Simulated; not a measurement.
# Be3V: one candidate structure, part 4 of 4

Aim: relax Be3V from this start, Ni3Sn (D0_19) type (P6_3/mmc, No. 194), and see where it ends.

DFT PBE, scalar-relativistic, plane waves, PAW. The steps go on from the part before.

### Step 5. Full relaxation

Contents of input.yaml:

```yaml
crystal:
  lattice:
    - [4.8699730366, 0.0, 0.0]
    - [-2.4349865183, 4.2175203654, 0.0]
    - [0.0, 0.0, 3.6351181969]
  atoms:
    - { symbol: Be, position: [0.8459204686, 0.6918409372, 0.25] }
    - { symbol: Be, position: [0.1540795314, 0.8459204686, 0.75] }
    - { symbol: Be, position: [0.3081590628, 0.1540795314, 0.25] }
    - { symbol: Be, position: [0.1540795314, 0.3081590628, 0.75] }
    - { symbol: Be, position: [0.8459204686, 0.1540795314, 0.25] }
    - { symbol: Be, position: [0.6918409372, 0.8459204686, 0.75] }
    - { symbol: V, position: [0.3333333333, 0.6666666667, 0.25] }
    - { symbol: V, position: [0.6666666667, 0.3333333333, 0.75] }
basis:
  ecutwfc: 420
kpoints:
  mp_grid: { grid: [12, 12, 10] }
hamiltonian:
  xc: pbe
scf:
  occupations: { method: gaussian, width: 0.1 }
output:
  forces: true
  stress: true
  eigenvalues: true
relax:
  adjacent_minimum: "off"
  f_tol: 0.01
  max_steps: 80
  cell: { stress_tol: 0.05 }
```

Launch:

```sh
$ dft run input.yaml --threads 1 --pin off --max-ram 2560MiB --backend cpu --events-out ev --progress --plain --runs-dir out
```

The log of the run:

```text
Warning: RAYON_NUM_THREADS=1 ignored (pool sized by the plan → 1); use --threads N
Engine: dft, x86_64-unknown-linux-gnu
Pseudopotentials: kind: paw
Pseudopotential: Be, paw, valence charge 2, recommended cutoff 420 eV (normal), Be.paw
Pseudopotential: V, paw, valence charge 13, recommended cutoff 420 eV (normal), V.paw
Functional definition: PBE
  parameter kappa = 0.804
  parameter beta = 0.06672455060314922
  exchange = pbe_x(kappa = kappa, mu = beta*pi^2/3)
  correlation = pbe_c(beta = beta)
Crystal: 8 atoms, lattice volume = 74.662 Å³
Basis set: ecut = 420 eV, 1483 PW (Γ), exchange–correlation on 72×72×50 points (8 copies of the dense FFT grid, shifted against one another)
Bands: 27, of which v1, the nominal top of the filled ones, is band 19 counted from 1 (18 counted from 0)
Symmetry: 24 space group operations
Space group: P63/mmc (ITA 194), of the structure as read, at distance tolerance 4.2e-5 Å
k-points: 114 of 1440
Non-local potential: Be, projectors of the file, l = 0: 2, l = 1: 2, l = 2: 1
Non-local potential: V, projectors of the file, l = 0: 3, l = 1: 2, l = 2: 3, l = 3: 1
PAW form: soft (Blöchl's): semilocal exchange-correlation on the pseudo side does not see the compensation charge
PAW one-centre angular grid: Be, 110 points (default); XC on 64 Gauss nodes
PAW one-centre angular grid: V, 590 points (default); XC on 64 Gauss nodes
Initial density: superposition of atomic densities (neutral atoms: chi_scale 0, normalization atom), corrected by the library's trained network
Initial wavefunctions: pseudopotential atomic-orbital guess
Functional: x = pbe(κ = 0.804, μ = 0.2195149727645171), c = pbe(β = 0.06672455060314922)
SCF iter   1: F=—  HF=-6382.145008 eV  |F-HF|=—  |Δ(HF+E_count)|=         —  Δρ=3.45e-3  dr2=1.01e-2  ethr=1.77e-3  ⟨swp⟩=5.9  Hψ=14079  notcnv=0  defer=2
preconditioner: auto → Kerker (q_TF=auto, 2.438 Å⁻¹)  [metal: Δε(μ)=0.014 eV  Ē_g=5.332 eV  σ=0.100 eV  W_gap=0.08  n_scr=20 (ndim 8)  ℏωp=20.2 eV  f_vac=0.000  D(μ)=2.68/eV (n_scr^D=20)]
SCF iter   2: F=—  HF=-6382.144525 eV  |F-HF|=—  |Δ(HF+E_count)|=   4.83e-4  Δρ=1.66e-3  dr2=1.90e-3  ethr=2.65e-5  ⟨swp⟩=1.0  Hψ=3990  notcnv=0  defer=2
SCF iter   3: F=—  HF=-6382.144360 eV  |F-HF|=—  |Δ(HF+E_count)|=   1.65e-4  Δρ=5.28e-4  dr2=2.59e-4  ethr=4.99e-6  ⟨swp⟩=1.2  Hψ=3003  notcnv=0  defer=2
SCF iter   4: F=—  HF=-6382.144320 eV  |F-HF|=—  |Δ(HF+E_count)|=   4.07e-5  Δρ=6.11e-5  dr2=3.62e-6  ethr=6.81e-7  ⟨swp⟩=2.2  Hψ=3804  notcnv=0  defer=2
SCF iter   5: F=—  HF=-6382.144266 eV  |F-HF|=—  |Δ(HF+E_count)|=   5.37e-5  Δρ=1.21e-5  dr2=8.48e-8  ethr=9.52e-9  ⟨swp⟩=2.0  Hψ=3974  notcnv=0  defer=2
SCF iter   6: F=-6382.144266 eV  HF=-6382.144266 eV  |F-HF|=1.80e-9  |Δ(HF+E_count)|=   1.53e-9  Δρ=1.95e-6  dr2=2.43e-9  ethr=2.23e-10  ⟨swp⟩=5.5  Hψ=11708  notcnv=0
SCF 1 converged in 6 iterations: F = -6382.144266 eV  dr2 = 2.43e-9
relax step   1: F+E_penalty+E_count = -6382.14426607 eV  Δ(F+E_penalty+E_count) = +0.000e0 eV  max|allowed force component| = 3.572e-2 eV/Å  Δτ_max = 0.0000 Å  P = +0.062 GPa  Ω = 74.662 Å³  (6 SCF iters, dr2 threshold 1.00e-7 eV, accepted)
Crystal: 8 atoms, lattice volume = 74.668 Å³
Initial density: handed on by an earlier stage of this run
Initial wavefunctions: those handed on with the density
iter 1 solved again at ethr=1.70e-6 eV; its pass at ethr=3.10e-3 eV (dr2=6.45e-4 eV) is discarded
SCF iter   1: F=—  HF=-6382.144821 eV  |F-HF|=—  |Δ(HF+E_count)|=         —  Δρ=5.76e-4  dr2=6.41e-4  ethr=1.70e-6  ⟨swp⟩=1.0  Hψ=11990  notcnv=0
preconditioner: auto → Kerker (q_TF=auto, 2.438 Å⁻¹)  [metal: Δε(μ)=0.020 eV  Ē_g=5.341 eV  σ=0.100 eV  W_gap=0.11  n_scr=20 (ndim 8)  ℏωp=20.2 eV  f_vac=0.000  D(μ)=2.67/eV (n_scr^D=20)]
SCF iter   2: F=—  HF=-6382.144747 eV  |F-HF|=—  |Δ(HF+E_count)|=   7.36e-5  Δρ=2.65e-4  dr2=1.81e-4  ethr=1.69e-6  ⟨swp⟩=1.0  Hψ=3078  notcnv=0
SCF iter   3: F=—  HF=-6382.144704 eV  |F-HF|=—  |Δ(HF+E_count)|=   4.28e-5  Δρ=4.76e-5  dr2=5.95e-6  ethr=4.77e-7  ⟨swp⟩=2.2  Hψ=4022  notcnv=0
SCF iter   4: F=—  HF=-6382.144643 eV  |F-HF|=—  |Δ(HF+E_count)|=   6.16e-5  Δρ=1.34e-5  dr2=1.79e-7  ethr=1.57e-8  ⟨swp⟩=2.0  Hψ=4132  notcnv=0
iter 5 did not close the SCF: its close was put off for the readings that it lacked (scf_convergence_deferred on its scf_iter line)
SCF iter   5: F=-6382.144643 eV  HF=-6382.144643 eV  |F-HF|=1.12e-9  |Δ(HF+E_count)|=   3.44e-8  Δρ=2.14e-6  dr2=2.91e-9  ethr=4.70e-10  ⟨swp⟩=2.0  Hψ=4003  notcnv=0
SCF iter   6: F=-6382.144643 eV  HF=-6382.144643 eV  |F-HF|=4.82e-11  |Δ(HF+E_count)|=  3.64e-11  Δρ=3.85e-7  dr2=1.15e-10  ethr=7.66e-12  ⟨swp⟩=1.6  Hψ=7938  notcnv=0
SCF 2 converged in 6 iterations: F = -6382.144643 eV  dr2 = 1.15e-10
relax step   2: F+E_penalty+E_count = -6382.14464283 eV  Δ(F+E_penalty+E_count) = -3.768e-4 eV  max|allowed force component| = 1.543e-2 eV/Å  Δτ_max = 0.0023 Å  P = +0.068 GPa  Ω = 74.668 Å³  energy of the carried Pulay correction = -1.777e-6 eV  (6 SCF iters, dr2 threshold 7.97e-8 eV, accepted)
Crystal: 8 atoms, lattice volume = 74.711 Å³
iter 1 solved again at ethr=1.62e-6 eV; its pass at ethr=3.10e-3 eV (dr2=6.14e-4 eV) is discarded
SCF iter   1: F=—  HF=-6382.144906 eV  |F-HF|=—  |Δ(HF+E_count)|=         —  Δρ=5.92e-4  dr2=6.13e-4  ethr=1.62e-6  ⟨swp⟩=1.0  Hψ=11988  notcnv=0
preconditioner: auto → Kerker (q_TF=auto, 2.438 Å⁻¹)  [metal: Δε(μ)=0.022 eV  Ē_g=5.340 eV  σ=0.100 eV  W_gap=0.12  n_scr=20 (ndim 8)  ℏωp=20.2 eV  f_vac=0.000  D(μ)=2.68/eV (n_scr^D=20)]
SCF iter   2: F=—  HF=-6382.144840 eV  |F-HF|=—  |Δ(HF+E_count)|=   6.63e-5  Δρ=2.55e-4  dr2=1.56e-4  ethr=1.61e-6  ⟨swp⟩=1.0  Hψ=3078  notcnv=0
SCF iter   3: F=—  HF=-6382.144806 eV  |F-HF|=—  |Δ(HF+E_count)|=   3.32e-5  Δρ=4.55e-5  dr2=5.54e-6  ethr=4.11e-7  ⟨swp⟩=2.2  Hψ=3999  notcnv=0
SCF iter   4: F=—  HF=-6382.144743 eV  |F-HF|=—  |Δ(HF+E_count)|=   6.31e-5  Δρ=1.26e-5  dr2=1.59e-7  ethr=1.46e-8  ⟨swp⟩=2.0  Hψ=4127  notcnv=0
iter 5 did not close the SCF: its close was put off for the readings that it lacked (scf_convergence_deferred on its scf_iter line)
SCF iter   5: F=-6382.144743 eV  HF=-6382.144743 eV  |F-HF|=1.36e-9  |Δ(HF+E_count)|=   3.50e-8  Δρ=2.16e-6  dr2=3.06e-9  ethr=4.19e-10  ⟨swp⟩=2.0  Hψ=4122  notcnv=0
SCF iter   6: F=-6382.144743 eV  HF=-6382.144743 eV  |F-HF|=5.73e-11  |Δ(HF+E_count)|=  1.73e-11  Δρ=3.95e-7  dr2=1.12e-10  ethr=8.06e-12  ⟨swp⟩=1.6  Hψ=8023  notcnv=0
SCF 3 converged in 6 iterations: F = -6382.144743 eV  dr2 = 1.12e-10
relax step   3: F+E_penalty+E_count = -6382.14474330 eV  Δ(F+E_penalty+E_count) = -1.005e-4 eV  max|allowed force component| = 5.661e-4 eV/Å  Δτ_max = 0.0019 Å  P = -0.001 GPa  Ω = 74.711 Å³  energy of the carried Pulay correction = -1.566e-5 eV  (6 SCF iters, dr2 threshold 4.56e-8 eV, accepted)
Initial wavefunctions: pseudopotential atomic-orbital guess (no wavefunctions were taken with the density)
iter 1 solved again at ethr=4.77e-7 eV; its pass at ethr=3.10e-3 eV (dr2=1.81e-4 eV) is discarded
SCF iter   1: F=—  HF=-6382.144807 eV  |F-HF|=—  |Δ(HF+E_count)|=         —  Δρ=1.68e-6  dr2=4.66e-10  ethr=4.77e-7  ⟨swp⟩=2.5  Hψ=19915  notcnv=0
eigensolver tolerance schedule: the retry pair's looser diagonalisation over-reported the residual by 388395.63 of it (diagonalisation noise at an unbounded share of the residual, at the tolerance the schedule requests for it); recorded, not acted on — ethr = c·dr2/N_el stays at c = 1.0e-1
preconditioner: auto → Kerker (q_TF=auto, 2.438 Å⁻¹)  [metal: Δε(μ)=0.022 eV  Ē_g=5.343 eV  σ=0.100 eV  W_gap=0.12  n_scr=20 (ndim 8)  ℏωp=20.2 eV  f_vac=0.000  D(μ)=2.67/eV (n_scr^D=20)]
SCF iter   2: F=—  HF=-6382.144752 eV  |F-HF|=—  |Δ(HF+E_count)|=   5.59e-5  Δρ=8.90e-7  dr2=9.13e-11  ethr=1.23e-12  ⟨swp⟩=3.0  Hψ=6722  notcnv=0
iter 3 did not close the SCF: its close was put off for the readings that it lacked (scf_convergence_deferred on its scf_iter line)
SCF iter   3: F=-6382.144752 eV  HF=-6382.144752 eV  |F-HF|=5.91e-11  |Δ(HF+E_count)|=  3.08e-10  Δρ=3.75e-7  dr2=2.09e-11  ethr=1.00e-12  ⟨swp⟩=1.0  Hψ=3078  notcnv=0
iter 4 did not close the SCF: its close was put off for the readings that it lacked (scf_convergence_deferred on its scf_iter line)
SCF iter   4: F=-6382.144752 eV  HF=-6382.144752 eV  |F-HF|=1.82e-12  |Δ(HF+E_count)|=  6.28e-11  Δρ=2.88e-8  dr2=6.52e-13  ethr=1.00e-12  ⟨swp⟩=1.0  Hψ=3078  notcnv=0
iter 5 did not close the SCF: its close was put off for the readings that it lacked (scf_convergence_deferred on its scf_iter line)
SCF iter   5: F=-6382.144752 eV  HF=-6382.144752 eV  |F-HF|=0.00e0  |Δ(HF+E_count)|=    0.00e0  Δρ=6.02e-9  dr2=2.64e-14  ethr=1.00e-12  ⟨swp⟩=1.0  Hψ=3078  notcnv=0
iter 6 did not close the SCF: its close was put off for the readings that it lacked (scf_convergence_deferred on its scf_iter line)
SCF iter   6: F=-6382.144752 eV  HF=-6382.144752 eV  |F-HF|=2.73e-12  |Δ(HF+E_count)|=  2.73e-12  Δρ=1.76e-9  dr2=2.63e-15  ethr=1.00e-12  ⟨swp⟩=1.0  Hψ=3078  notcnv=0
SCF iter   7: F=-6382.144752 eV  HF=-6382.144752 eV  |F-HF|=9.09e-13  |Δ(HF+E_count)|=  2.73e-12  Δρ=5.93e-10  dr2=2.01e-16  ethr=1.00e-12  ⟨swp⟩=1.0  Hψ=6612  notcnv=0
SCF 4 converged in 7 iterations: F = -6382.144752 eV  dr2 = 2.01e-16
relax step   4: F+E_penalty+E_count = -6382.14475155 eV  Δ(F+E_penalty+E_count) = -8.247e-6 eV  max|allowed force component| = 5.686e-4 eV/Å  Δτ_max = 0.0000 Å  P = -0.001 GPa  Ω = 74.711 Å³  stress off target by 1.83e-2 GPa  SCF on the basis re-selected at this cell (its energy is not comparable with the rows above)  (7 SCF iters)
basis re-selected at this cell: Δ(F+E_penalty+E_count) = -8.247e-6 eV, ΔP = +0.000 GPa vs the last step (what re-selecting the basis moved, of the pressure what is left beyond the Pulay correction that the steps carried, after the strain that the cell walked since its last selection, with what the two solves' SCF thresholds leave and, on support functions, any second-order correction that the steps lacked; it is no measure of the basis error at this ecutwfc). This SCF's stress stands 1.83e-2 GPa from its target on what of the cell is left free (relax.cell.stress_tol is 5.00e-2 GPa) and its largest allowed force component is 5.69e-4 eV/Å (relax.f_tol is 1.00e-2 eV/Å): within both
SCF converged after 7 iterations
Free energy (F): -6382.144752 eV
Harris-Foulkes:  -6382.144752 eV  (|F-HF|=9.09e-13)
Internal energy: -6382.131404 eV  (E = F + TS)
E sigma→0 (E₀):  -6382.138078 eV
Entropy (-TS):   -0.013348 eV (-1.668 meV/atom)
Fermi energy:    10.653673 eV
--- Per-component energies (eV) ---
  E_band       = -375.572071
  E_kinetic    = 797.462368
  E_local      = -2734.146594  (includes V_loc(G=0)·N_el)
  E_nonlocal   = -63.062731
  E_hartree    = 1242.427164
  E_xc         = -379.796825
  E_vxc        = -455.836205  (∫ρ·V_xc dr)
  E_paw        = -2583.540012  (= ΣΔE_a)
  E_vpaw       = -404.843758  (= ΣTr[D̂ρ^β])
  E_aug_tail   = 0.000521  (compensation charges beyond the density's cutoff)
  E_ewald      = -2661.475295
  E_smearing   = -0.013348  (= −TS)
  E_closure    = 0.000000  (closes the sum)
  Σ components = -6382.144752   (vs F -6382.144752, Δ=0.00e0)
--- Forces (eV/Å), atoms counted from 1 ---
  atom   1  Be     0.00000000    -0.00056864     0.00000000
  atom   2  Be     0.00049246    -0.00028432     0.00000000
  atom   3  Be     0.00049246     0.00028432    -0.00000000
  atom   4  Be     0.00000000     0.00056864    -0.00000000
  atom   5  Be    -0.00049246     0.00028432    -0.00000000
  atom   6  Be    -0.00049246    -0.00028432     0.00000000
  atom   7  V     -0.00000000     0.00000000    -0.00000000
  atom   8  V     -0.00000000    -0.00000000     0.00000000
  max |Σ_I F_I| component: 7.50e-17 eV/Å
--- Stress (GPa, compression-positive) ---
        0.007777      -0.000000       0.000000
       -0.000000       0.007777      -0.000000
        0.000000      -0.000000      -0.018256
  P = ⅓ Tr σ = -0.0009 GPa (-0.009 kbar)
--- Band table (eV; the first three rows and the last of 114) ---
  k-point 0: bands = ["-53.3122", "-53.3010", "-27.2907", "-27.2514", "-27.1471", "-27.1471", "-27.0973", "-27.0973", "1.2295", "6.2975", "7.1651", "7.1651", "7.2955", "7.9206", "7.9206", "8.5769", "9.9988", "9.9988", "10.5439", "10.5439", "11.4130", "11.4130", "11.6702", "11.9271", "13.3923", "13.3923", "16.1661"]
  k-point 1: bands = ["-53.3118", "-53.3012", "-27.2919", "-27.2546", "-27.1457", "-27.1457", "-27.0984", "-27.0984", "1.3233", "6.4200", "7.1998", "7.2147", "7.2147", "7.9344", "7.9344", "8.2639", "9.8858", "9.8858", "10.4171", "10.4171", "11.4398", "11.4398", "11.6902", "12.3216", "13.3719", "13.3719", "16.2410"]
  k-point 2: bands = ["-53.3107", "-53.3017", "-27.2950", "-27.2632", "-27.1418", "-27.1418", "-27.1016", "-27.1016", "1.6024", "6.5026", "6.7806", "7.3627", "7.3627", "7.9798", "7.9798", "8.2209", "9.5975", "9.5975", "10.0548", "10.0548", "11.5616", "11.5616", "11.7321", "12.7484", "13.2868", "13.2868", "16.4332"]
  k-point 113: bands = ["-53.3055", "-53.3055", "-27.2992", "-27.2992", "-27.1201", "-27.1201", "-27.1151", "-27.1151", "4.6526", "4.6526", "5.6780", "5.6780", "6.5667", "6.5667", "8.9508", "8.9508", "9.0419", "9.0419", "11.1938", "11.1938", "11.6520", "11.6520", "11.7457", "11.7457", "14.0725", "14.0725", "15.7789"]
--- Relaxed structure (3 steps of the walk, 3 accepted, 1 SCFs on fresh bases) ---
  F+E_penalty+E_count = -6382.14475155 eV   max|allowed force component| = 5.686e-4 eV/Å   (the final SCF, on the basis selected at the relaxed cell)
  cell:  # Å, volume = 74.7110 Å³
    - [4.867993449179651, -5.9397524775014115e-34, 1.5777467518363122e-34]
    - [-2.4339967245898255, 4.21580599244581, 8.250856698516073e-20]
    - [1.1776853556733342e-34, 7.111486543302142e-20, 3.6404391047445985]
  atoms:
    - { symbol: Be, position: [0.8454198005250777, 0.6908396010501552, 0.24999999999999997] }
    - { symbol: Be, position: [0.15458019947492235, 0.8454198005250777, 0.7499999999999998] }
    - { symbol: Be, position: [0.3091603989498448, 0.1545801994749224, 0.24999999999999997] }
    - { symbol: Be, position: [0.1545801994749224, 0.3091603989498448, 0.7499999999999998] }
    - { symbol: Be, position: [0.8454198005250777, 0.1545801994749224, 0.24999999999999997] }
    - { symbol: Be, position: [0.6908396010501552, 0.8454198005250777, 0.7499999999999998] }
    - { symbol: V, position: [0.3333333333333333, 0.6666666666666667, 0.24999999999999997] }
    - { symbol: V, position: [0.6666666666666667, 0.3333333333333333, 0.7499999999999998] }
```

It took 29 s on 1 thread of Intel Xeon 6975P-C (Granite Rapids), shared host; peak memory 0.51 GiB.

The steps of the relaxation:

```csv
step,energy from step 1 (eV/cell),largest force component (eV/Å),pressure (GPa),volume (Å³)
1,0.0000,0.0357,0.06,74.66
2,-0.0004,0.0154,0.07,74.67
3,-0.0005,0.0006,0.00,74.71
4,-0.0005,0.0006,0.00,74.71
```

Step 1 is the start. Step 4 repeats the geometry before it on a plane-wave basis chosen anew for that cell, so its energy need not be comparable with the rows above.

|  | before | after | change |
| --- | --- | --- | --- |
| a (Å) | 4.870 | 4.868 | 0.0 % |
| b (Å) | 4.870 | 4.868 | 0.0 % |
| c (Å) | 3.635 | 3.640 | +0.1 % |
| volume (Å³/atom) | 9.33 | 9.34 | +0.1 % |
| shortest distance (Å) | 2.234 | 2.239 | +0.2 % |
| space group (0.01 Å) | P6_3/mmc | P6_3/mmc | same |

The run keeps the 24 symmetry operations of the start, so it could not have lowered the symmetry.

### Step 6. Results

This closing draws on all 4 parts. Changes of volume or cell count from the first structure of part 1.

Formation energies count from the elements, computed with the same settings in runs not shown here.

```
                          quantity                                                                       value
                              cell  a = 4.868 Å, b = 4.868 Å, c = 3.640 Å, α = 90.00°, β = 90.00°, γ = 120.00°
                       space group                                                          P6_3/mmc (No. 194)
                            volume                                                                9.34 Å³/atom
                   gap on the mesh                                                                none (metal)
formation energy from the elements                                                              -0.091 eV/atom
```

What this shows: The space group stayed P6_3/mmc, and from the first guess the volume went from 9.04 to 9.34 Å³/atom. With -0.09 eV/atom it lies under the elements, which doesn't yet make it stable against other compounds of them.
